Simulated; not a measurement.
# In2O: phonon spectrum

This session takes In2O and sets out to find the equilibrium cell, compute its response, tighten the relaxation for response calculations and test dynamical stability over the zone.

Computed with an electronic-structure code (DFT PBE, scalar-relativistic, plane waves, PAW, unless a step's input says otherwise).

1 further run of the same task is left out (set aside as unsound or not needed).

## 1. The structure to begin with

The structure is cubic, space group Fm-3m (No. 225). Conventional cell: a = 5.523 Å, b = 5.523 Å, c = 5.523 Å, α = 90.00°, β = 90.00°, γ = 90.00°. In (site symmetry -43m) has 4 O at 2.39 Å as nearest neighbours. O (site symmetry m-3m) has 8 In at 2.39 Å as nearest neighbours.

Structure file:

```
CELL_PARAMETERS angstrom
0.00000 2.76164 2.76164
2.76164 0.00000 2.76164
2.76164 2.76164 0.00000
ATOMIC_POSITIONS crystal
In 0.25000 0.25000 0.25000
In 0.75000 0.75000 0.75000
O 0.00000 0.00000 0.00000
```

The cell was made up by rule, so the compound may not exist in this form.

## 2. A first look at the start

Input file input.yaml:

```yaml
crystal:
  lattice:
    - [0.0, 2.7616363636, 2.7616363636]
    - [2.7616363636, 0.0, 2.7616363636]
    - [2.7616363636, 2.7616363636, 0.0]
  atoms:
    - { symbol: In, position: [0.25, 0.25, 0.25] }
    - { symbol: In, position: [0.75, 0.75, 0.75] }
    - { symbol: O, position: [0.0, 0.0, 0.0] }
basis:
  ecutwfc: 420
kpoints:
  mp_grid: { grid: [6, 6, 6] }
hamiltonian:
  xc: pbe
scf:
  occupations: { method: gaussian, width: 0.1 }
output:
  forces: true
  stress: true
  eigenvalues: true
```

Command:

```bash
dft run input.yaml --threads 2 --pin off --max-ram 6144MiB --backend cpu --events-out ev --progress --plain --runs-dir out
```

The program printed (excerpt; [...] marks lines left out):

```text
Warning: RAYON_NUM_THREADS=2 ignored (pool sized by the plan → 2); use --threads N
[...]
Pseudopotentials: kind: paw
Pseudopotential: In, paw, valence charge 13, recommended cutoff 420 eV (normal), In.paw
Pseudopotential: O, paw, valence charge 6, recommended cutoff 420 eV (normal), O.paw
Functional definition: PBE
[...]
Crystal: 3 atoms, lattice volume = 42.124 Å³
Basis set: ecut = 420 eV, 869 PW (Γ), exchange–correlation on 54×54×54 points (8 copies of the dense FFT grid, shifted against one another)
Bands: 20, of which v1, the nominal top of the filled ones, is band 16 counted from 1 (15 counted from 0)
Symmetry: 48 space group operations
Space group: Fm-3m (ITA 225), of the structure as read, at distance tolerance 3.5e-5 Å
[...]
Free energy (F): -11758.440537 eV
[...]
E sigma→0 (E₀):  -11758.438193 eV
Entropy (-TS):   -0.004689 eV (-1.563 meV/atom)
Fermi energy:    15.986469 eV
[...]
--- Forces (eV/Å), atoms counted from 1 ---
  atom   1  In     0.00000000    -0.00000000     0.00000000
  atom   2  In     0.00000000     0.00000000    -0.00000000
  atom   3  O     -0.00000000     0.00000000    -0.00000000
[...]
--- Stress (GPa, compression-positive) ---
       55.465306       0.000000       0.000000
        0.000000      55.465306       0.000000
        0.000000       0.000000      55.465306
  P = ⅓ Tr σ = 55.4653 GPa (554.653 kbar)
--- Band table (eV; the first three rows and the last of 16) ---
  k-point 0: bands = ["-4.2791", "-0.4577", "-0.4577", "-0.1312", "-0.1312", "-0.1312", "1.0500", "1.0500", "1.0500", "1.4738", "1.4738", "7.3305", "11.4665", "11.4665", "11.4665", "17.6182", "17.6182", "17.6182", "21.7569", "23.7855"]
[...]
```

Run time: 3.8 s. Hardware: 2 threads of Oxide Virtual Turin-like (Zen 5), shared host; peak memory 0.34 GiB.

From the probe: pressure 55.5 GPa, largest force 0.00 eV/Å, gap on this mesh none (metal). With stress or forces this large, a rough relaxation on a coarse mesh goes ahead of the careful one.

## 3. Rough relaxation on the coarse mesh

Changes to input.yaml since step 2:

```diff
@@ -21 +21,6 @@
   eigenvalues: true
+relax:
+  adjacent_minimum: "off"
+  f_tol: 0.05
+  max_steps: 80
+  cell: { stress_tol: 0.5 }
```

Command:

```bash
dft run input.yaml --threads 2 --pin off --max-ram 6144MiB --backend cpu --events-out ev --progress --plain --runs-dir out
```

The program printed:

```text
Warning: RAYON_NUM_THREADS=2 ignored (pool sized by the plan → 2); use --threads N
Engine: dft, x86_64-unknown-linux-gnu
Pseudopotentials: kind: paw
Pseudopotential: In, paw, valence charge 13, recommended cutoff 420 eV (normal), In.paw
Pseudopotential: O, paw, valence charge 6, recommended cutoff 420 eV (normal), O.paw
Functional definition: PBE
  parameter kappa = 0.804
  parameter beta = 0.06672455060314922
  exchange = pbe_x(kappa = kappa, mu = beta*pi^2/3)
  correlation = pbe_c(beta = beta)
Crystal: 3 atoms, lattice volume = 42.124 Å³
Basis set: ecut = 420 eV, 869 PW (Γ), exchange–correlation on 54×54×54 points (8 copies of the dense FFT grid, shifted against one another)
Bands: 20, of which v1, the nominal top of the filled ones, is band 16 counted from 1 (15 counted from 0)
Symmetry: 48 space group operations
Space group: Fm-3m (ITA 225), of the structure as read, at distance tolerance 3.5e-5 Å
k-points: 16 of 216
Non-local potential: In, projectors of the file, l = 0: 2, l = 1: 2, l = 2: 2, l = 3: 2
Non-local potential: O, projectors of the file, l = 0: 2, l = 1: 2, l = 2: 1
PAW form: soft (Blöchl's): semilocal exchange-correlation on the pseudo side does not see the compensation charge
PAW one-centre angular grid: In, 590 points (default); XC on 64 Gauss nodes
PAW one-centre angular grid: O, 110 points (default); XC on 64 Gauss nodes
Initial density: superposition of atomic densities (neutral atoms: chi_scale 0, normalization atom), corrected by the library's trained network
Initial wavefunctions: pseudopotential atomic-orbital guess
Functional: x = pbe(κ = 0.804, μ = 0.2195149727645171), c = pbe(β = 0.06672455060314922)
SCF iter   1: F=—  HF=-11758.447114 eV  |F-HF|=—  |Δ(HF+E_count)|=         —  Δρ=1.10e-2  dr2=3.87e-2  ethr=1.77e-3  ⟨swp⟩=5.4  Hψ=1427  notcnv=0
preconditioner: auto → none  [insulator: Δε(μ)=0.126 eV  Ē_g=16.305 eV  σ=0.100 eV  W_gap=0.58  n_scr=14 (ndim 8)  ℏωp=32.4 eV  f_vac=0.000  D(μ)=0.88/eV (n_scr^D=0)  ε∞_Penn≈4.9]
SCF iter   2: F=—  HF=-11758.440659 eV  |F-HF|=—  |Δ(HF+E_count)|=   6.46e-3  Δρ=3.21e-3  dr2=3.37e-3  ethr=1.21e-4  ⟨swp⟩=1.6  Hψ=469  notcnv=0
SCF iter   3: F=—  HF=-11758.440485 eV  |F-HF|=—  |Δ(HF+E_count)|=   1.74e-4  Δρ=5.68e-4  dr2=5.90e-5  ethr=1.05e-5  ⟨swp⟩=2.0  Hψ=547  notcnv=0
SCF iter   4: F=—  HF=-11758.440536 eV  |F-HF|=—  |Δ(HF+E_count)|=   5.14e-5  Δρ=1.28e-4  dr2=3.71e-6  ethr=1.84e-7  ⟨swp⟩=2.7  Hψ=573  notcnv=0
iter 5 did not close the SCF: its close was put off for the readings that it lacked (scf_convergence_deferred on its scf_iter line)
SCF iter   5: F=-11758.440537 eV  HF=-11758.440537 eV  |F-HF|=2.07e-8  |Δ(HF+E_count)|=   7.92e-7  Δρ=1.07e-5  dr2=4.14e-8  ethr=1.16e-8  ⟨swp⟩=2.0  Hψ=534  notcnv=0
SCF iter   6: F=-11758.440537 eV  HF=-11758.440537 eV  |F-HF|=3.08e-9  |Δ(HF+E_count)|=   3.86e-9  Δρ=3.39e-6  dr2=3.69e-9  ethr=1.29e-10  ⟨swp⟩=3.3  Hψ=1172  notcnv=0
SCF 1 converged in 6 iterations: F = -11758.440537 eV  dr2 = 3.69e-9
relax step   1: F+E_penalty+E_count = -11758.44053722 eV  Δ(F+E_penalty+E_count) = +0.000e0 eV  max|allowed force component| = 3.701e-17 eV/Å  Δτ_max = 0.0000 Å  P = +55.465 GPa  Ω = 42.124 Å³  (6 SCF iters, dr2 threshold 1.00e-7 eV, accepted)
Crystal: 3 atoms, lattice volume = 48.590 Å³
Basis set: ecut = 420 eV, 941 PW (Γ), exchange–correlation on 54×54×54 points (8 copies of the dense FFT grid, shifted against one another)
Initial density: handed on by an earlier stage of this run
Initial wavefunctions: those handed on with the density
iter 1 solved again at ethr=1.14e-4 eV; its pass at ethr=3.10e-3 eV (dr2=3.64e-2 eV) is discarded
SCF iter   1: F=—  HF=-11760.017707 eV  |F-HF|=—  |Δ(HF+E_count)|=         —  Δρ=9.63e-3  dr2=3.67e-2  ethr=1.14e-4  ⟨swp⟩=1.0  Hψ=2068  notcnv=0
preconditioner: auto → Kerker (q_TF=auto, 2.545 Å⁻¹)  [metal: Δε(μ)=0.071 eV  Ē_g=15.498 eV  σ=0.100 eV  W_gap=0.36  n_scr=14 (ndim 8)  ℏωp=30.1 eV  f_vac=0.000  D(μ)=1.40/eV (n_scr^D=14)]
SCF iter   2: F=—  HF=-11760.012072 eV  |F-HF|=—  |Δ(HF+E_count)|=   5.63e-3  Δρ=4.96e-3  dr2=1.39e-2  ethr=1.14e-4  ⟨swp⟩=1.0  Hψ=320  notcnv=0
SCF iter   3: F=—  HF=-11760.009262 eV  |F-HF|=—  |Δ(HF+E_count)|=   2.81e-3  Δρ=1.44e-3  dr2=2.23e-3  ethr=4.35e-5  ⟨swp⟩=2.1  Hψ=386  notcnv=0
SCF iter   4: F=—  HF=-11760.008874 eV  |F-HF|=—  |Δ(HF+E_count)|=   3.88e-4  Δρ=2.69e-4  dr2=3.59e-5  ethr=6.97e-6  ⟨swp⟩=2.1  Hψ=440  notcnv=0
SCF iter   5: F=—  HF=-11760.008892 eV  |F-HF|=—  |Δ(HF+E_count)|=   1.76e-5  Δρ=1.06e-4  dr2=4.36e-6  ethr=1.12e-7  ⟨swp⟩=2.6  Hψ=567  notcnv=0
SCF iter   6: F=-11760.008895 eV  HF=-11760.008895 eV  |F-HF|=3.38e-8  |Δ(HF+E_count)|=   3.08e-6  Δρ=1.97e-5  dr2=1.59e-7  ethr=9.37e-10  ⟨swp⟩=3.5  Hψ=1524  notcnv=0
SCF 2 converged in 6 iterations: F = -11760.008895 eV  dr2 = 1.59e-7
relax step   2: F+E_penalty+E_count = -11760.00889464 eV  Δ(F+E_penalty+E_count) = -1.568e0 eV  max|allowed force component| = 3.007e-17 eV/Å  Δτ_max = 0.0000 Å  P = +26.200 GPa  Ω = 48.590 Å³  energy of the carried Pulay correction = -1.288e-2 eV  (6 SCF iters, dr2 threshold 3.00e-7 eV, accepted)
Crystal: 3 atoms, lattice volume = 55.686 Å³
Basis set: ecut = 420 eV, 1067 PW (Γ), exchange–correlation on 54×54×54 points (8 copies of the dense FFT grid, shifted against one another)
iter 1 solved again at ethr=9.60e-5 eV; its pass at ethr=3.10e-3 eV (dr2=3.07e-2 eV) is discarded
SCF iter   1: F=—  HF=-11760.749491 eV  |F-HF|=—  |Δ(HF+E_count)|=         —  Δρ=8.79e-3  dr2=3.06e-2  ethr=9.60e-5  ⟨swp⟩=1.4  Hψ=2018  notcnv=0
preconditioner: auto → none  [insulator: Δε(μ)=0.157 eV  Ē_g=14.810 eV  σ=0.100 eV  W_gap=0.68  n_scr=14 (ndim 8)  ℏωp=28.1 eV  f_vac=0.000  D(μ)=0.98/eV (n_scr^D=0)  ε∞_Penn≈4.6]
SCF iter   2: F=—  HF=-11760.744123 eV  |F-HF|=—  |Δ(HF+E_count)|=   5.37e-3  Δρ=3.03e-3  dr2=3.54e-3  ethr=9.55e-5  ⟨swp⟩=1.9  Hψ=380  notcnv=0
SCF iter   3: F=—  HF=-11760.744048 eV  |F-HF|=—  |Δ(HF+E_count)|=   7.42e-5  Δρ=3.49e-4  dr2=6.17e-5  ethr=1.11e-5  ⟨swp⟩=2.0  Hψ=571  notcnv=0
SCF iter   4: F=—  HF=-11760.744078 eV  |F-HF|=—  |Δ(HF+E_count)|=   3.00e-5  Δρ=1.62e-4  dr2=7.81e-6  ethr=1.93e-7  ⟨swp⟩=2.0  Hψ=550  notcnv=0
iter 5 did not close the SCF: its close was put off for the readings that it lacked (scf_convergence_deferred on its scf_iter line)
SCF iter   5: F=-11760.744081 eV  HF=-11760.744081 eV  |F-HF|=5.39e-8  |Δ(HF+E_count)|=   2.54e-6  Δρ=1.61e-5  dr2=1.51e-7  ethr=2.44e-8  ⟨swp⟩=2.0  Hψ=550  notcnv=0
SCF iter   6: F=-11760.744081 eV  HF=-11760.744081 eV  |F-HF|=6.49e-9  |Δ(HF+E_count)|=   4.05e-8  Δρ=3.99e-6  dr2=7.51e-9  ethr=4.73e-10  ⟨swp⟩=2.2  Hψ=1207  notcnv=0
SCF 3 converged in 6 iterations: F = -11760.744081 eV  dr2 = 7.51e-9
relax step   3: F+E_penalty+E_count = -11760.74408096 eV  Δ(F+E_penalty+E_count) = -7.352e-1 eV  max|allowed force component| = 3.469e-17 eV/Å  Δτ_max = 0.0000 Å  P = +8.983 GPa  Ω = 55.686 Å³  energy of the carried Pulay correction = -2.507e-2 eV  (6 SCF iters, dr2 threshold 3.00e-7 eV, accepted)
[... 11 lines left out ...]
relax step   4: F+E_penalty+E_count = -11760.87671608 eV  Δ(F+E_penalty+E_count) = -1.326e-1 eV  max|allowed force component| = 8.018e-17 eV/Å  Δτ_max = 0.0000 Å  P = +1.087 GPa  Ω = 60.267 Å³  energy of the carried Pulay correction = -3.206e-2 eV  (6 SCF iters, dr2 threshold 3.00e-7 eV, accepted)
[... 7 lines left out ...]
relax step   5: F+E_penalty+E_count = -11760.87813466 eV  Δ(F+E_penalty+E_count) = -1.419e-3 eV  max|allowed force component| = 9.792e-17 eV/Å  Δτ_max = 0.0000 Å  P = +0.041 GPa  Ω = 60.958 Å³  energy of the carried Pulay correction = -3.306e-2 eV  (3 SCF iters, dr2 threshold 3.00e-7 eV, accepted)
[... 13 lines left out ...]
relax step   6: F+E_penalty+E_count = -11761.07534491 eV  Δ(F+E_penalty+E_count) = -1.972e-1 eV  max|allowed force component| = 6.245e-17 eV/Å  Δτ_max = 0.0000 Å  P = +4.077 GPa  Ω = 60.958 Å³  stress off target by 4.08e0 GPa  SCF on the basis re-selected at this cell (its energy is not comparable with the rows above)  (7 SCF iters)
[... 10 lines left out ...]
relax step   7: F+E_penalty+E_count = -11761.11781874 eV  Δ(F+E_penalty+E_count) = -4.247e-2 eV  max|allowed force component| = 5.011e-17 eV/Å  Δτ_max = 0.0000 Å  P = +1.533 GPa  Ω = 63.721 Å³  energy of the carried Pulay correction = -4.952e-3 eV  (5 SCF iters, dr2 threshold 3.00e-7 eV, accepted)
[... 8 lines left out ...]
relax step   8: F+E_penalty+E_count = -11761.12256871 eV  Δ(F+E_penalty+E_count) = -4.750e-3 eV  max|allowed force component| = 5.378e-17 eV/Å  Δτ_max = 0.0000 Å  P = -0.032 GPa  Ω = 65.864 Å³  energy of the carried Pulay correction = -9.882e-3 eV  (4 SCF iters, dr2 threshold 3.00e-7 eV, accepted)
Basis set: ecut = 420 eV, 1243 PW (Γ), exchange–correlation on 64×64×64 points (8 copies of the dense FFT grid, shifted against one another)
iter 1 solved again at ethr=1.55e-7 eV; its pass at ethr=3.10e-3 eV (dr2=4.97e-5 eV) is discarded
SCF iter   1: F=—  HF=-11761.132830 eV  |F-HF|=—  |Δ(HF+E_count)|=         —  Δρ=5.07e-4  dr2=3.59e-5  ethr=1.55e-7  ⟨swp⟩=2.5  Hψ=2190  notcnv=0
preconditioner: auto → LDOS  [metal: Δε(μ)=0.078 eV  Ē_g=14.126 eV  σ=0.100 eV  W_gap=0.40  n_scr=14 (ndim 8)  ℏωp=25.9 eV  f_vac=0.021  D(μ)=1.58/eV (n_scr^D=14)  β→1.0]
SCF iter   2: F=—  HF=-11761.132973 eV  |F-HF|=—  |Δ(HF+E_count)|=   1.43e-4  Δρ=2.32e-4  dr2=2.91e-5  ethr=1.12e-7  ⟨swp⟩=2.0  Hψ=572  notcnv=0
SCF iter   3: F=—  HF=-11761.132967 eV  |F-HF|=—  |Δ(HF+E_count)|=   6.09e-6  Δρ=4.64e-5  dr2=1.33e-6  ethr=9.10e-8  ⟨swp⟩=1.8  Hψ=363  notcnv=0
SCF iter   4: F=—  HF=-11761.132968 eV  |F-HF|=—  |Δ(HF+E_count)|=   6.04e-7  Δρ=1.33e-5  dr2=1.13e-7  ethr=4.14e-9  ⟨swp⟩=2.6  Hψ=570  notcnv=0
SCF iter   5: F=—  HF=-11761.132968 eV  |F-HF|=—  |Δ(HF+E_count)|=   4.47e-8  Δρ=3.11e-6  dr2=3.25e-9  ethr=3.53e-10  ⟨swp⟩=2.1  Hψ=545  notcnv=0
SCF iter   6: F=-11761.132968 eV  HF=-11761.132968 eV  |F-HF|=1.46e-11  |Δ(HF+E_count)|=  3.86e-10  Δρ=3.00e-7  dr2=2.68e-11  ethr=9.37e-12  ⟨swp⟩=4.2  Hψ=1046  notcnv=0
SCF 9 converged in 6 iterations: F = -11761.132968 eV  dr2 = 2.68e-11
relax step   9: F+E_penalty+E_count = -11761.13296771 eV  Δ(F+E_penalty+E_count) = -1.040e-2 eV  max|allowed force component| = 6.862e-17 eV/Å  Δτ_max = 0.0000 Å  P = +0.002 GPa  Ω = 65.864 Å³  stress off target by 2.46e-3 GPa  SCF on the basis re-selected at this cell (its energy is not comparable with the rows above)  (6 SCF iters)
basis re-selected at this cell: Δ(F+E_penalty+E_count) = -1.040e-2 eV, ΔP = +0.035 GPa vs the last step (what re-selecting the basis moved, of the pressure what is left beyond the Pulay correction that the steps carried, after the strain that the cell walked since its last selection, with what the two solves' SCF thresholds leave and, on support functions, any second-order correction that the steps lacked; it is no measure of the basis error at this ecutwfc). The dense FFT grid was sized anew with the basis: this SCF ran on 32×32×32 points, the steps before it on 30×30×30, so part of this shift can come from that change (see relax.cell in the input reference). This SCF's stress stands 2.46e-3 GPa from its target on what of the cell is left free (relax.cell.stress_tol is 5.00e-1 GPa) and its largest allowed force component is 6.86e-17 eV/Å (relax.f_tol is 5.00e-2 eV/Å): within both
SCF converged after 6 iterations
Free energy (F): -11761.132968 eV
Harris-Foulkes:  -11761.132968 eV  (|F-HF|=1.46e-11)
Internal energy: -11761.125054 eV  (E = F + TS)
E sigma→0 (E₀):  -11761.129011 eV
Entropy (-TS):   -0.007914 eV (-2.638 meV/atom)
Fermi energy:    8.172521 eV
--- Per-component energies (eV) ---
  E_band       = -85.588991
  E_kinetic    = 651.296175
  E_local      = -2620.670076  (includes V_loc(G=0)·N_el)
  E_nonlocal   = 780.313828
  E_hartree    = 1011.946780
  E_xc         = -505.274236
  E_vxc        = -292.979118  (∫ρ·V_xc dr)
  E_paw        = -8458.233942  (= ΣΔE_a)
  E_vpaw       = -627.445717  (= ΣTr[D̂ρ^β])
  E_aug_tail   = 0.002299  (compensation charges beyond the density's cutoff)
  E_ewald      = -2620.505883
  E_smearing   = -0.007914  (= −TS)
  E_closure    = -0.000000  (closes the sum)
  Σ components = -11761.132968   (vs F -11761.132968, Δ=0.00e0)
--- Forces (eV/Å), atoms counted from 1 ---
  atom   1  In     0.00000000    -0.00000000    -0.00000000
  atom   2  In    -0.00000000     0.00000000     0.00000000
  atom   3  O     -0.00000000     0.00000000    -0.00000000
  max |Σ_I F_I| component: 6.48e-17 eV/Å
--- Stress (GPa, compression-positive) ---
        0.002458       0.000000       0.000000
        0.000000       0.002458       0.000000
        0.000000       0.000000       0.002458
  P = ⅓ Tr σ = 0.0025 GPa (0.025 kbar)
--- Band table (eV; the first three rows and the last of 16) ---
  k-point 0: bands = ["-8.6844", "-6.3186", "-6.3186", "-6.1396", "-6.1396", "-6.1396", "-5.8198", "-5.8198", "-5.8198", "-5.6757", "-5.6757", "1.4488", "5.8760", "5.8760", "5.8760", "9.8349", "10.2188", "10.2188", "10.2188", "14.9768"]
  k-point 1: bands = ["-8.6752", "-6.2795", "-6.2795", "-6.1146", "-6.1146", "-6.0869", "-5.8379", "-5.8374", "-5.8374", "-5.7223", "-5.7223", "1.5270", "5.6786", "5.7790", "5.7790", "8.1568", "10.4799", "10.4799", "12.0751", "14.2525"]
  k-point 2: bands = ["-8.6577", "-6.1697", "-6.1697", "-6.0495", "-6.0495", "-5.9920", "-5.8880", "-5.8880", "-5.8552", "-5.8466", "-5.8466", "1.7751", "4.6196", "5.6151", "5.6151", "7.9698", "10.9262", "10.9262", "12.2374", "13.4922"]
  k-point 15: bands = ["-8.6431", "-6.2276", "-6.1474", "-6.0504", "-5.9546", "-5.9423", "-5.9176", "-5.9042", "-5.8866", "-5.8403", "-5.7724", "2.5626", "3.6245", "4.5282", "7.3721", "7.6857", "8.1096", "9.5475", "11.7376", "14.6346"]
--- Relaxed structure (7 steps of the walk, 7 accepted, 2 SCFs on fresh bases) ---
  F+E_penalty+E_count = -11761.13296771 eV   max|allowed force component| = 6.862e-17 eV/Å   (the final SCF, on the basis selected at the relaxed cell)
  cell:  # Å, volume = 65.8637 Å³
    - [-3.0858847577693885e-33, 3.2053249749885504, 3.2053249749885504]
    - [3.2053249749885504, 1.7865648893810137e-33, 3.2053249749885504]
    - [3.2053249749885504, 3.2053249749885504, -1.6050421903621107e-33]
  atoms:
    - { symbol: In, position: [0.25, 0.25, 0.25] }
    - { symbol: In, position: [0.7499999999999999, 0.7499999999999999, 0.7499999999999999] }
    - { symbol: O, position: [-3.7489104098506983e-34, 2.771841837488012e-34, 7.395967172055783e-34] }
```

Wall time 9.1 s (2 threads of Oxide Virtual Turin-like (Zen 5), shared host); peak memory 0.39 GiB.

Step by step:

```csv
step,E - E(step 1) (eV/cell),largest force component (eV/Å),pressure (GPa),volume (Å³)
1,0.0000,0.0000,55.47,42.12
2,-1.5684,0.0000,26.20,48.59
3,-2.3035,0.0000,8.98,55.69
4,-2.4362,0.0000,1.09,60.27
5,-2.4376,0.0000,0.04,60.96
6,-2.6348,0.0000,4.08,60.96
7,-2.6773,0.0000,1.53,63.72
8,-2.6820,0.0000,-0.03,65.86
9,-2.6924,0.0000,0.00,65.86
```

Step 1 is the start. Steps 6, 9 each repeat the geometry before them on a plane-wave basis chosen anew, so the energy can jump there without any move.

Lengths and angles in the start's conventional setting:

|  | before | after | change |
| --- | --- | --- | --- |
| a (Å) | 5.523 | 6.411 | +16.1 % |
| b (Å) | 5.523 | 6.411 | +16.1 % |
| c (Å) | 5.523 | 6.411 | +16.1 % |
| volume (Å³/atom) | 14.04 | 21.95 | +56.4 % |
| shortest distance (Å) | 2.392 | 2.776 | +16.1 % |
| space group (0.01 Å) | Fm-3m | Fm-3m | same |

Forces and stress were held to the start's 48 operations: a distortion of lower symmetry was not tested.

(Part 1 of 4 ends here.)
